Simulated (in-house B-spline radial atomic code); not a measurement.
**Pa: ionisation energy by several methods**

Wanted: one ionisation energy, Pa to configuration [Rn] 5f2 7s2, up the ladder of functionals.

Method: Dirac-Coulomb, several functionals, exact exchange averaged over the configuration; spherical all-electron atom at the radial basis limit. Code: in-house B-spline radial atomic code version 1.

### 1 Starting point

| Quantity | Value |
| --- | --- |
| element | protactinium (Z = 91) |
| charge | 0 |
| electrons | 91 |
| configuration | [Rn] 5f2 6d1 7s2 |
| nucleus | Fermi, rms radius 5.700 fm |

Outer shells as boxes (Hund's rule):

[Rn] 5f2 6d1 7s2
```
[Rn] core
5f [↑ ][↑ ][  ][  ][  ][  ][  ]
6d [↑ ][  ][  ][  ][  ]
7s [↑↓]
```

The boxes only draw the filling; these runs are spin-restricted and spherical.

### 2 B3LYP, a global hybrid

Settings, as recorded:

```ini
Z = 91
electrons = 91.0
configuration = [Rn] 5f2 6d1 7s2
hamiltonian = dirac
method = b3lyp
spin_polarised = False
nucleus = fermi
rms_radius = 5.699522479557397
mass_number = 231
atomic_mass = 231.0358825
speed_of_light = 137.035999084
exact_exchange = averaged over the configuration
```

Command:

```console
$ python run_scf.py task.json out
```

The settings of every run stand in task.json; they run in order.

Results of the run (chosen fields of its result record, rounded):

```text
status: converged
scf [iteration, energy, orbital gradient]:
  - [1, -27281.5878615, 1.45]
  - [2, -27284.0210618, 0.188]
  - [3, -27285.5100488, 0.0538]
  - [4, -27285.6372674, 0.0197]
  - [5, -27285.6471904, 0.00876]
  - [6, -27285.650396, 0.0023]
  - [7, -27285.650604, 0.0011]
  - [8, -27285.6506666, 0.000238]
  - [9, -27285.6506705, 1.14e-05]
  - [10, -27285.6506705, 2.88e-06]
  - [11, -27285.6506705, 3.2e-08]
energy [hartree]: {"total": -27285.6506705, "kinetic": 33173.8523003, "nuclear": -70194.7401518, "coulomb": 10203.2195253, "exact_exchange": -91.1951451423, "xc": -376.787199113}
breit [hartree]: {"gaunt": 40.41741, "retardation": -4.267271, "frequency_dependence": -0.9427218}
qed [hartree]: {"self_energy": 32.35558, "uehling": -7.939754, "wichmann_kroll": 0.41714}
recoil [hartree]: 0.03701743
total_with_corrections [hartree]: -27225.5732697
orbitals [hartree, bohr; first row names the columns]:
  - ["name", "occ", "eps", "<r>", "<r^2>", "<1/r>", "r_max", "density_at_nucleus", "small_component", "breit_shift", "self_energy", "hyperfine_A/g_I (MHz)"]
  - ["1s1/2", 2.0, -4144.8006, 0.013882, 0.00027028, 120.1, 0.0082908, 2026900.0, 0.12404, 18.078, 12.315, 419550000.0]
  - ["2s1/2", 2.0, -772.31154, 0.0575, 0.0039877, 30.301, 0.04938, 341700.0, 0.029182, 2.4908, 2.0322, 65455000.0]
  - ["2p1/2", 2.0, -744.86369, 0.046617, 0.0027528, 30.269, 0.035332, 36603.0, 0.029341, 3.9419, 0.2799, 21821000.0]
  - ["2p3/2", 4.0, -611.59936, 0.056699, 0.0039184, 22.499, 0.044128, "-", 0.024917, 2.4853, 0.2674, 1542700.0]
  - ["3s1/2", 2.0, -194.80685, 0.14962, 0.025777, 11.043, 0.13926, 81100.0, 0.010005, 0.59565, 0.48341, 15348000.0]
  - ["3p1/2", 2.0, -182.20428, 0.14062, 0.023177, 10.955, 0.12897, 9790.2, 0.0099656, 0.88967, 0.084809, 5236300.0]
  - ["3p3/2", 4.0, -151.52684, 0.15877, 0.029311, 8.9047, 0.14646, "-", 0.0086691, 0.57206, 0.074785, 369660.0]
  - ["3d3/2", 4.0, -131.27775, 0.13704, 0.02204, 8.8043, 0.11277, "-", 0.0085544, 0.50292, -0.00056335, 195310.0]
  - ["3d5/2", 6.0, -125.02502, 0.14241, 0.023675, 8.3854, 0.11743, "-", 0.0082266, 0.39417, 0.013436, 73303.0]
  - ["4s1/2", 2.0, -49.575198, 0.32577, 0.11994, 4.7285, 0.31026, 21942.0, 0.0036071, 0.16625, 0.13006, 4140000.0]
  - ["4p1/2", 2.0, -43.883512, 0.32426, 0.11979, 4.6207, 0.30627, 2641.9, 0.0035095, 0.23525, 0.022053, 1379700.0]
  - ["4p3/2", 4.0, -35.90908, 0.36027, 0.14745, 3.9194, 0.34022, "-", 0.0030164, 0.14664, 0.019199, 96186.0]
  - ["4d3/2", 4.0, -26.749543, 0.35767, 0.14747, 3.737, 0.32831, "-", 0.0028058, 0.11661, 0.00023245, 46651.0]
  - ["4d5/2", 6.0, -25.275942, 0.36858, 0.15636, 3.5901, 0.33819, "-", 0.0026837, 0.089906, 0.003449, 17374.0]
  - ["5s1/2", 2.0, -11.015164, 0.68368, 0.52253, 2.0828, 0.64782, 5487.1, 0.0011358, 0.042752, 0.032476, 1034500.0]
  - ["5p1/2", 2.0, -8.8041072, 0.71247, 0.57001, 1.9719, 0.66744, 621.5, 0.0010443, 0.055388, 0.0051425, 322690.0]
  - ["5p3/2", 4.0, -6.9469679, 0.79099, 0.70219, 1.7146, 0.73874, "-", 0.00087819, 0.033482, 0.0043964, 22098.0]
  - ["4f5/2", 6.0, -13.239086, 0.35954, 0.15166, 3.3154, 0.28879, "-", 0.0023369, 0.058904, -0.00069321, 8561.8]
  - ["4f7/2", 8.0, -12.860173, 0.36498, 0.15614, 3.2602, 0.29314, "-", 0.0022871, 0.046866, 0.00056041, 4540.4]
  - ["5d3/2", 4.0, -3.6763046, 0.89175, 0.90354, 1.4895, 0.80243, "-", 0.00068904, 0.021215, 5.6259e-05, 8723.9]
  - ["5d5/2", 6.0, -3.4010713, 0.9202, 0.9621, 1.4349, 0.8264, "-", 0.00065175, 0.016038, 0.00064703, 3213.6]
  - ["6s1/2", 2.0, -1.7497112, 1.5169, 2.5711, 0.87556, 1.3885, 1090.6, 0.00027294, 0.0086032, 0.0064525, 205560.0]
  - ["6p1/2", 2.0, -1.1003044, 1.6987, 3.2461, 0.77422, 1.5174, 105.41, 0.00021754, 0.0093609, 0.00087036, 54670.0]
  - ["6p3/2", 4.0, -0.79320414, 1.9382, 4.2352, 0.66549, 1.7104, "-", 0.00016745, 0.0051697, 0.00068155, 3429.2]
  - ["5f5/2", 0.85714, -0.1384007, 1.5734, 3.1569, 0.86668, 1.104, "-", 0.00026099, 0.0039478, -4.9967e-05, 622.37]
  - ["5f7/2", 1.1429, -0.11343512, 1.6338, 3.4437, 0.8398, 1.1264, "-", 0.00024701, 0.0028915, 3.9568e-05, 318.1]
  - ["6d3/2", 0.4, -0.12040767, 3.2118, 12.312, 0.40438, 2.4198, "-", 6.067e-05, 0.0013629, 3.5802e-06, 568.72]
  - ["6d5/2", 0.6, -0.10504623, 3.4077, 13.901, 0.38064, 2.5451, "-", 5.3516e-05, 0.00094741, 3.904e-05, 194.27]
  - ["7s1/2", 2.0, -0.16719218, 4.1746, 19.718, 0.30092, 3.5686, 116.26, 3.4281e-05, 0.00091709, 0.00068781, 21913.0]
sum_r [bohr^k]: {"-1": 771.5029, "1": 58.66401, "2": 107.5309}
density_at_nucleus [bohr^-3]: 5056141.0
ionisation_energy [hartree]: 0.196619727
ionisation_energy_with_corrections [hartree]: 0.197198177
```

It took 6.6 s on 1 thread, shared host.

The run also solves the next ion with the same method; the record keeps the difference, ionisation_energy.

### 3 B97-1, a global hybrid

Settings: those of step 2 with these lines changed.

```diff
@@ -4,3 +4,3 @@
 hamiltonian = dirac
-method = b3lyp
+method = b97_1
 spin_polarised = False
```

Result record:

```text
status: converged
iterations: 11
energy [hartree]: {"total": -27284.9492004, "kinetic": 33172.4312032, "nuclear": -70193.7998169, "coulomb": 10203.6920637, "exact_exchange": -95.7540177795, "xc": -371.51863256}
breit [hartree]: {"gaunt": 40.41224, "retardation": -4.266421, "frequency_dependence": -0.9425113}
qed [hartree]: {"self_energy": 32.35821, "uehling": -7.94069, "wichmann_kroll": 0.4171595}
recoil [hartree]: 0.03701917
total_with_corrections [hartree]: -27224.8741968
orbitals [hartree, bohr; first row names the columns]:
  - ["name", "occ", "eps", "<r>"]
  - ["1s1/2", 2.0, -4144.8082, 0.013881]
  - ["2s1/2", 2.0, -772.41448, 0.057501]
  - ["2p1/2", 2.0, -744.86585, 0.046623]
  - ["2p3/2", 4.0, -611.648, 0.056704]
  - ["3s1/2", 2.0, -194.87194, 0.14963]
  - ["3p1/2", 2.0, -182.24336, 0.14064]
  - ["3p3/2", 4.0, -151.57691, 0.15879]
  - ["3d3/2", 4.0, -131.32486, 0.13705]
  - ["3d5/2", 6.0, -125.0733, 0.14243]
  - ["4s1/2", 2.0, -49.593379, 0.32579]
  - ["4p1/2", 2.0, -43.897224, 0.32428]
  - ["4p3/2", 4.0, -35.920487, 0.36033]
  - ["4d3/2", 4.0, -26.763403, 0.35769]
  - ["4d5/2", 6.0, -25.288908, 0.36861]
  - ["5s1/2", 2.0, -11.029864, 0.68375]
  - ["5p1/2", 2.0, -8.8165858, 0.71253]
  - ["5p3/2", 4.0, -6.9576546, 0.79105]
  - ["4f5/2", 6.0, -13.254131, 0.35948]
  - ["4f7/2", 8.0, -12.87485, 0.36492]
  - ["5d3/2", 4.0, -3.6843313, 0.8916]
  - ["5d5/2", 6.0, -3.4085593, 0.92007]
  - ["6s1/2", 2.0, -1.7546513, 1.5172]
  - ["6p1/2", 2.0, -1.1038164, 1.6976]
  - ["6p3/2", 4.0, -0.79584028, 1.9349]
  - ["5f5/2", 0.85714, -0.14206021, 1.5654]
  - ["5f7/2", 1.1429, -0.11694517, 1.624]
  - ["6d3/2", 0.4, -0.11916051, 3.2075]
  - ["6d5/2", 0.6, -0.10369283, 3.4041]
  - ["7s1/2", 2.0, -0.16465858, 4.1915]
sum_r [bohr^k]: {"-1": 771.4926, "1": 58.6608, "2": 107.6156}
ionisation_energy [hartree]: 0.193395504
ionisation_energy_with_corrections [hartree]: 0.19399866
```

Run time: 7.2 s. Hardware: 1 thread, shared host.

### 4 BHandHLYP, a global hybrid

Settings: those of step 3 with these lines changed.

```diff
@@ -4,3 +4,3 @@
 hamiltonian = dirac
-method = b97_1
+method = bhandhlyp
 spin_polarised = False
```

Result record:

```text
status: converged
iterations: 11
energy [hartree]: {"total": -27283.4027034, "kinetic": 33165.6006052, "nuclear": -70186.0450722, "coulomb": 10202.5634329, "exact_exchange": -227.995077699, "xc": -237.526591634}
breit [hartree]: {"gaunt": 40.40442, "retardation": -4.265146, "frequency_dependence": -0.9458761}
qed [hartree]: {"self_energy": 32.3451, "uehling": -7.936373, "wichmann_kroll": 0.4170219}
recoil [hartree]: 0.03703633
total_with_corrections [hartree]: -27223.3465219
orbitals [hartree, bohr; first row names the columns]:
  - ["name", "occ", "eps", "<r>"]
  - ["1s1/2", 2.0, -4153.5962, 0.01388]
  - ["2s1/2", 2.0, -775.98402, 0.05749]
  - ["2p1/2", 2.0, -747.85788, 0.046637]
  - ["2p3/2", 4.0, -614.53763, 0.056708]
  - ["3s1/2", 2.0, -196.65535, 0.14955]
  - ["3p1/2", 2.0, -183.8101, 0.14063]
  - ["3p3/2", 4.0, -153.02133, 0.15873]
  - ["3d3/2", 4.0, -132.51145, 0.13708]
  - ["3d5/2", 6.0, -126.25181, 0.14245]
  - ["4s1/2", 2.0, -50.551369, 0.32566]
  - ["4p1/2", 2.0, -44.747846, 0.32428]
  - ["4p3/2", 4.0, -36.714443, 0.35981]
  - ["4d3/2", 4.0, -27.389672, 0.35733]
  - ["4d5/2", 6.0, -25.901959, 0.36816]
  - ["5s1/2", 2.0, -11.390914, 0.68492]
  - ["5p1/2", 2.0, -9.1116855, 0.71396]
  - ["5p3/2", 4.0, -7.2443956, 0.79116]
  - ["4f5/2", 6.0, -13.636311, 0.35933]
  - ["4f7/2", 8.0, -13.25522, 0.36473]
  - ["5d3/2", 4.0, -3.8398537, 0.89216]
  - ["5d5/2", 6.0, -3.560929, 0.92045]
  - ["6s1/2", 2.0, -1.8689981, 1.5235]
  - ["6p1/2", 2.0, -1.1754659, 1.7022]
  - ["6p3/2", 4.0, -0.85909888, 1.9386]
  - ["5f5/2", 0.85714, -0.20001313, 1.5478]
  - ["5f7/2", 1.1429, -0.17604795, 1.5993]
  - ["6d3/2", 0.4, -0.15118872, 3.1951]
  - ["6d5/2", 0.6, -0.13816994, 3.3618]
  - ["7s1/2", 2.0, -0.18324635, 4.2357]
sum_r [bohr^k]: {"-1": 771.4072, "1": 58.71294, "2": 108.108}
ionisation_energy [hartree]: 0.189525994
ionisation_energy_with_corrections [hartree]: 0.190165586
```

Wall time 6.6 s (1 thread, shared host).

### 5 ωB97X, a range-separated hybrid

Settings: those of step 4 with these lines changed.

```diff
@@ -4,3 +4,3 @@
 hamiltonian = dirac
-method = bhandhlyp
+method = wb97x
 spin_polarised = False
```

Result record:

```text
status: converged
iterations: 12
energy [hartree]: {"total": -27286.5748992, "kinetic": 33177.2459899, "nuclear": -70199.1205814, "coulomb": 10203.9519785, "exact_exchange": -84.2062373474, "xc": -384.446048791}
breit [hartree]: {"gaunt": 40.4184, "retardation": -4.266949, "frequency_dependence": -0.9421635}
qed [hartree]: {"self_energy": 32.3677, "uehling": -7.943698, "wichmann_kroll": 0.4172636}
recoil [hartree]: 0.03701871
total_with_corrections [hartree]: -27226.4873333
orbitals [hartree, bohr; first row names the columns]:
  - ["name", "occ", "eps", "<r>"]
  - ["1s1/2", 2.0, -4143.8181, 0.013881]
  - ["2s1/2", 2.0, -771.96226, 0.057498]
  - ["2p1/2", 2.0, -744.51636, 0.046617]
  - ["2p3/2", 4.0, -611.28239, 0.0567]
  - ["3s1/2", 2.0, -194.70068, 0.14962]
  - ["3p1/2", 2.0, -182.10722, 0.14062]
  - ["3p3/2", 4.0, -151.4513, 0.15878]
  - ["3d3/2", 4.0, -131.23855, 0.13704]
  - ["3d5/2", 6.0, -124.98787, 0.14241]
  - ["4s1/2", 2.0, -49.582945, 0.32575]
  - ["4p1/2", 2.0, -43.899212, 0.32424]
  - ["4p3/2", 4.0, -35.933312, 0.36027]
  - ["4d3/2", 4.0, -26.795527, 0.35765]
  - ["4d5/2", 6.0, -25.323515, 0.36856]
  - ["5s1/2", 2.0, -11.100386, 0.68399]
  - ["5p1/2", 2.0, -8.8989546, 0.71281]
  - ["5p3/2", 4.0, -7.0497511, 0.79112]
  - ["4f5/2", 6.0, -13.31876, 0.35948]
  - ["4f7/2", 8.0, -12.939943, 0.36492]
  - ["5d3/2", 4.0, -3.7899395, 0.89135]
  - ["5d5/2", 6.0, -3.5150982, 0.9196]
  - ["6s1/2", 2.0, -1.8642753, 1.5223]
  - ["6p1/2", 2.0, -1.2024433, 1.7014]
  - ["6p3/2", 4.0, -0.89298613, 1.9433]
  - ["5f5/2", 0.85714, -0.24083503, 1.5505]
  - ["5f7/2", 1.1429, -0.21541375, 1.6062]
  - ["6d3/2", 0.4, -0.19520825, 3.1922]
  - ["6d5/2", 0.6, -0.18251196, 3.3607]
  - ["7s1/2", 2.0, -0.22738879, 4.2022]
sum_r [bohr^k]: {"-1": 771.5514, "1": 58.6641, "2": 107.5587}
ionisation_energy [hartree]: 0.190150867
ionisation_energy_with_corrections [hartree]: 0.190796782
```

It took 37 s on 1 thread, shared host.

### 6 All methods side by side

| method | rung | total energy (hartree) | ΔSCF (eV) | with Breit, QED, recoil (eV) | −ε highest (eV) | corrected ΔSCF less tabulated (eV) |
| --- | --- | --- | --- | --- | --- | --- |
| B3LYP | global hybrid | -27285.6507 | 5.350 | 5.366 | 2.858 (6d5/2) | -0.524 |
| B97-1 | global hybrid | -27284.9492 | 5.263 | 5.279 | 2.822 (6d5/2) | -0.611 |
| BHandHLYP | global hybrid | -27283.4027 | 5.157 | 5.175 | 3.760 (6d5/2) | -0.715 |
| ωB97X | range-separated hybrid | -27286.5749 | 5.174 | 5.192 | 4.966 (6d5/2) | -0.698 |

What this shows: Against the tabulated ionisation energy, 5.89 ± 0.12 eV (semi-empirical; NIST Atomic Spectra Database), the best here is B3LYP (-0.524 eV) and the worst BHandHLYP (-0.715 eV, or 12 %). All methods miss on the same side by much the same amount, which points to something that they share. Open shells are averaged (over orientations, and over spins where the run is restricted), while tables refer to the lowest levels.

Cost against accuracy (CPU time on one thread of a shared host; * marks runs that also wrote radial tables):

| method | CPU time | miss (eV) |
| --- | --- | --- |
| BHandHLYP | 6.6 s | -0.715 |
| B3LYP | 6.6 s | -0.524 |
| B97-1 | 7.2 s | -0.611 |
| ωB97X | 37 s | -0.698 |
